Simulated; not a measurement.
# Hf11CoN12: the cost of one run

Method: DFT LDA, scalar-relativistic, plane waves, PAW.

## Step 1: The starting structure

Symmetry: P3m1, No. 156, trigonal system. The conventional cell has a = 6.389 Å, b = 6.389 Å, c = 23.521 Å, α = 90.00°, β = 90.00°, γ = 120.00°. N (site symmetry m) is surrounded by 3 Hf at 2.26 Å. N (site symmetry 3m) has 3 Hf at 2.26 Å as nearest neighbours. Around Hf (site symmetry m) lie 6 N at 2.26 Å. Hf (site symmetry 3m) is surrounded by 6 N at 2.26 Å. Around N (site symmetry m) lie 6 Hf at 2.26 Å. N (site symmetry 3m) has 6 Hf at 2.26 Å as nearest neighbours. Only part of the 12 independent sites is listed.

Coordinates:

```
N Hf Co
1.0
     6.38942    0.00000    0.00000
    -3.19471    5.53340    0.00000
     0.00000    0.00000   23.52117
N Hf Co
12 11 1
Direct
  0.16667 0.33333 0.36138
  0.16667 0.83333 0.36138
  0.66667 0.33333 0.36138
  0.66667 0.83333 0.36138
  0.00000 0.00000 0.47228
  0.00000 0.50000 0.47228
  0.50000 0.00000 0.47228
  0.50000 0.50000 0.47228
  0.33333 0.16667 0.58317
  0.33333 0.66667 0.58317
  0.83333 0.16667 0.58317
  0.83333 0.66667 0.58317
  0.33333 0.16667 0.41683
  0.33333 0.66667 0.41683
  0.83333 0.16667 0.41683
  0.83333 0.66667 0.41683
  0.16667 0.33333 0.52772
  0.16667 0.83333 0.52772
  0.66667 0.33333 0.52772
  0.66667 0.83333 0.52772
  0.00000 0.00000 0.63862
  0.00000 0.50000 0.63862
  0.50000 0.00000 0.63862
  0.50000 0.50000 0.63862
```

Slab cut from the bulk at the bulk's listed lattice constants, lower half held.

## Step 2: Relaxing the atoms

Input file input.yaml:

```yaml
crystal:
  lattice:
    - [6.38941688, 0.0, 0.0]
    - [-3.19470844, 5.53339732, 0.0]
    - [0.0, 0.0, 23.5211710822]
  atoms:
    - { symbol: "N", position: [0.166666665, 0.333333335, 0.3613765646] }
    - { symbol: "N", position: [0.166666665, 0.833333335, 0.3613765646] }
    - { symbol: "N", position: [0.666666665, 0.333333335, 0.3613765646] }
    - { symbol: "N", position: [0.666666665, 0.833333335, 0.3613765646] }
    - { symbol: Hf, position: [0.333333335, 0.166666665, 0.4168259408] }
    - { symbol: Hf, position: [0.333333335, 0.666666665, 0.4168259408] }
    - { symbol: Hf, position: [0.833333335, 0.166666665, 0.4168259408] }
    - { symbol: Hf, position: [0.833333335, 0.666666665, 0.4168259408] }
    - { symbol: "N", position: [0.0, 0.0, 0.4722753171] }
    - { symbol: "N", position: [0.0, 0.5, 0.4722753171] }
    - { symbol: "N", position: [0.5, 0.0, 0.4722753171] }
    - { symbol: "N", position: [0.5, 0.5, 0.4722753171] }
    - { symbol: Hf, position: [0.166666665, 0.333333335, 0.5277246829] }
    - { symbol: Hf, position: [0.166666665, 0.833333335, 0.5277246829] }
    - { symbol: Hf, position: [0.666666665, 0.333333335, 0.5277246829] }
    - { symbol: Hf, position: [0.666666665, 0.833333335, 0.5277246829] }
    - { symbol: "N", position: [0.333333335, 0.166666665, 0.5831740592] }
    - { symbol: "N", position: [0.333333335, 0.666666665, 0.5831740592] }
    - { symbol: "N", position: [0.833333335, 0.166666665, 0.5831740592] }
    - { symbol: "N", position: [0.833333335, 0.666666665, 0.5831740592] }
    - { symbol: Hf, position: [0.0, 0.0, 0.6386234354] }
    - { symbol: Hf, position: [0.0, 0.5, 0.6386234354] }
    - { symbol: Hf, position: [0.5, 0.0, 0.6386234354] }
    - { symbol: Co, position: [0.5, 0.5, 0.6386234354], spin: 3.0 }
basis:
  ecutwfc: 420.0
  fft_grid_basis: typed
kpoints:
  mp_grid: { grid: [6, 6, 1] }
hamiltonian:
  xc: lda
  pseudopotentials: { kind: paw }
scf:
  occupations: { method: gaussian, width: 0.05 }
output:
  forces: true
  eigenvalues: true
  populations: true
efield:
  axis: 3
  dipole_correction: true
  ramp_width: 0.04
magnetization:
  spin_polarized: true
relax:
  adjacent_minimum: "off"
  f_tol: 0.04
  max_steps: 40
  constraints: [{ sites: [0, 1, 2, 3, 4, 5, 6, 7, 8, 9, 10, 11] }]
```

Started as:

```
$ dft run input.yaml --threads 4 --pin off --max-ram 8847MiB --backend cpu --events-out ev --progress --plain --runs-dir out
```

What time and memory should one allow on 4 threads of Arm Neoverse N1, shared host?

About 30 min, with a peak of 4.3 GiB.
